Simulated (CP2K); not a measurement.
# C2H8GaN (SMILES [CH3][Ga]([CH3])[NH2]): a first try and a second

Wanted: a single-point energy of C2H8GaN, PM3 (irac yes).

The results are computed with CP2K 2026.2.

1 further run of the same task is left out (set aside as unsound or not needed).

### 1 The molecule

C2H8GaN has 12 atoms, charge 0, and is taken as a singlet. As SMILES, `[CH3][Ga]([CH3])[NH2]`. The coordinates come from a PBE0-D4/def2-TZVP relaxation.

Bond lengths: C1–Ga2 1.967 Å, Ga2–C3 1.967 Å, Ga2–N4 1.824 Å, C1–H5 1.091 Å, C1–H6 1.093 Å, C1–H7 1.093 Å, C3–H8 1.093 Å, C3–H9 1.091 Å, C3–H10 1.093 Å, N4–H11 1.006 Å, N4–H12 1.006 Å. Some angles: C1–Ga2–C3 126.1°, C1–Ga2–N4 117.0°, C3–Ga2–N4 117.0°, Ga2–C1–H5 111.8°, Ga2–C1–H6 110.6°, Ga2–C1–H7 110.6°, Ga2–C3–H8 110.6°, Ga2–C3–H9 111.7°, Ga2–C3–H10 110.6°, Ga2–N4–H11 124.2°.

### 2 The input as first written

File job.inp:

```
&GLOBAL
   PROJECT_NAME job
   RUN_TYPE ENERGY
   PRINT_LEVEL MEDIUM
&END GLOBAL

&FORCE_EVAL
   METHOD QUICKSTEP
   &DFT
      CHARGE 0
      MULTIPLICITY 1
      &QS
         METHOD PM3
         EPS_DEFAULT 1.0E-10
         &SE
            &COULOMB
               CUTOFF [angstrom] 50
               RC_RANGE [angstrom] 0
            &END COULOMB
            &EXCHANGE
               CUTOFF [angstrom] 50
               RC_RANGE [angstrom] 0
            &END EXCHANGE
         &END SE
      &END QS
      ! cluster boundary conditions
      &POISSON
         PERIODIC NONE
         POISSON_SOLVER ANALYTIC
      &END POISSON
      ! self-consistent field
      &SCF
         SCF_GUESS ATOMIC
         EPS_SCF 1.0E-06
         MAX_SCF 4
         &OT ON
            MINIMIZER DIIS
            PRECONDITIONER FULL_ALL
         &END OT
      &END SCF
      &PRINT
         &MOMENTS
            PERIODIC F
            REFERENCE COM
            MAX_MOMENT 1
         &END MOMENTS
         &MO_CUBES
            NLUMO 1
            NHOMO -1
            WRITE_CUBE F
         &END MO_CUBES
         &HIRSHFELD OFF
         &END HIRSHFELD
      &END PRINT
   &END DFT
   ! atoms, cell and kinds
   &SUBSYS
      ! box in angstrom
      &CELL
         ABC [angstrom] 16.4 16.7 15.3
         PERIODIC NONE
      &END CELL
      &COORD
         SCALED T
         C    0.45842378   0.60763174   0.45266667
         Ga   0.48389939   0.49427844   0.47430719
         C    0.57664939   0.45325449   0.54237255
         N    0.41511890   0.42030838   0.42678431
         H    0.40395427   0.61452994   0.41241176
         H    0.44850305   0.63926048   0.51430065
         H    0.50919817   0.63727246   0.41958824
         H    0.57494207   0.47635629   0.60918301
         H    0.57671646   0.38796707   0.54529412
         H    0.63429573   0.47279341   0.51354902
         H    0.36570427   0.43397904   0.39081699
         H    0.42174085   0.36073952   0.43342484
      &END COORD
   &END SUBSYS
&END FORCE_EVAL
```

Launch:

```sh
$ OMP_NUM_THREADS=1 cp2k.psmp job.inp > job.out
```

The log of the run:

```text
CP2K| version string:                                       CP2K version 2026.2
 CP2K| Input file name                                                   job.inp

[... 174 lines left out ...]
  Step     Update method      Time    Convergence         Total energy    Change
[... 13 lines left out ...]
  Total energy [eV]:                                         -566.29922608640652
[... 2 lines left out ...]
  Heat of formation [kcal/mol]:                               376.37043332498945
[... 5 lines left out ...]
 *  \___/     SCF run NOT converged. To continue the calculation regardless,   *
 *    |             please set the keyword IGNORE_CONVERGENCE_FAILURE.         *
[... 5 lines left out ...]
 ===== Routine Calling Stack =====

            3 scf_env_do_scf
            2 qs_energies
            1 CP2K

Program received signal SIGABRT: Process abort signal.

Backtrace for this error:
#0  0x55358e8cf957 in ???
#1  0x5535af184cac in __pthread_kill_implementation
#2  0x5535af12bfb7 in raise
#3  0x5535af115d37 in abort
#4  0x55358efa2d83 in ???
#5  0x55358efa4297 in ???
#6  0x55358fe799ab in ???
#7  0x55358fe83c7b in ???
#8  0x55358fcf555b in ???
#9  0x55358e97a0cf in ???
#10  0x55358f25745f in ???
#11  0x55358f259d0b in ???
#12  0x55358e970db3 in ???
#13  0x55358e96ef13 in ???
#14  0x5535af116573 in __libc_start_call_main
#15  0x5535af116657 in __libc_start_main_impl
#16  0x55358e96f06f in ???
#17  0xffffffffffffffff in ???
```

Wall time 0.22 s (1 thread of Arm Neoverse V2, shared host).

### 3 Diagnosis

The iterations ended before the threshold was met.

The log says `\___/     SCF run NOT converged. To continue the calculation regardless,`. Cause: few scf steps. Among its listed settings the sound run differs in this, and the input shows the rest: iteration cap 30 in place of 4; outer scf 8 in place of 0.

### 4 Try two

File run.inp:

```
&GLOBAL
   PROJECT_NAME run
   RUN_TYPE ENERGY
   PRINT_LEVEL MEDIUM
&END

&FORCE_EVAL
   METHOD QS
   &DFT
      CHARGE 0
      MULTIPLICITY 1
      # Quickstep
      &QS
         METHOD PM3
         EPS_DEFAULT 1.0E-10
         &SE
            &COULOMB
               CUTOFF [angstrom] 50
               RC_RANGE [angstrom] 0
            &END
            &EXCHANGE
               CUTOFF [angstrom] 50
               RC_RANGE [angstrom] 0
            &END
         &END
      &END
      # no periodic images
      &POISSON
         PERIODIC NONE
         POISSON_SOLVER ANALYTIC
      &END
      &SCF
         SCF_GUESS ATOMIC
         EPS_SCF 1.0E-06
         MAX_SCF 30
         &OT ON
            MINIMIZER DIIS
            PRECONDITIONER FULL_ALL
            ENERGY_GAP 0.5
            ALGORITHM IRAC
         &END
         &OUTER_SCF
            EPS_SCF 1.0E-06
            MAX_SCF 8
         &END
      &END
      &PRINT
         &MOMENTS
            PERIODIC F
            REFERENCE COM
            MAX_MOMENT 1
         &END
         &MO_CUBES
            NLUMO 1
            NHOMO -1
            WRITE_CUBE F
         &END
         &HIRSHFELD OFF
         &END
      &END
   &END
   &SUBSYS
      &CELL
         ABC [angstrom] 16.4 16.7 15.3
         PERIODIC NONE
      &END
      &COORD
         SCALED T
         C    0.45842378   0.60763174   0.45266667
         Ga   0.48389939   0.49427844   0.47430719
         C    0.57664939   0.45325449   0.54237255
         N    0.41511890   0.42030838   0.42678431
         H    0.40395427   0.61452994   0.41241176
         H    0.44850305   0.63926048   0.51430065
         H    0.50919817   0.63727246   0.41958824
         H    0.57494207   0.47635629   0.60918301
         H    0.57671646   0.38796707   0.54529412
         H    0.63429573   0.47279341   0.51354902
         H    0.36570427   0.43397904   0.39081699
         H    0.42174085   0.36073952   0.43342484
      &END
   &END
&END
```

Launch:

```sh
$ OMP_NUM_THREADS=1 cp2k.psmp -i run.inp -o run.out
```

The log of the run:

```text
CP2K| version string:                                       CP2K version 2026.2
[...]
 GLOBAL| Method name                                                        CP2K
[...]
 GLOBAL| Run type                                                         ENERGY
[...]
                             - Atoms:                                         12
[...]
                             - Spherical basis functions:                     24
[...]
 Number of electrons:                                                         24
[...]
     1 OT DIIS     0.15E+00    0.0     0.22115718       -16.9944775446 -1.70E+01
[...]
    11 OT DIIS     0.15E+00    0.0     0.00000065       -21.3729542802 -1.52E-10
  *** SCF run converged in    11 steps ***
  Core-core repulsion energy [eV]:                           1306.50307860581097
  Core Hamiltonian energy [eV]:                              -861.24860682836675
  Two-electron integral energy [eV]:                        -2053.68426968911126
  Electronic energy [eV]:                                   -1888.09074167292238
  Total energy [eV]:                                         -581.58766306711141
  Atomic reference energy [eV]:                               582.62019149663001
  Heat of formation [kcal/mol]:                                23.81067312322488
[...]
 SE_DIPOLE| Moment [Debye]          0.16103026       0.17417254       0.09974702
 SE_DIPOLE| Derivative [a.u.]       0.00000000       0.00000000       0.00000000
 *** WARNING in qs_scf_post_se.F:140 :: Printing of MO cube files not ***
 *** implemented for Semi-Empirical method.                           ***
 ENERGY| Total FORCE_EVAL ( QS ) energy [hartree]            -21.372954280198581
[...]
```

Wall time 0.32 s (1 thread of Arm Neoverse V2, shared host).

### 5 What came out

Level: PM3 (irac yes).

| quantity | value |
| --- | --- |
| total energy | -21.37295 Eh |
| dipole moment | 0.26 D |
| heat of formation | 23.8 kcal/mol |
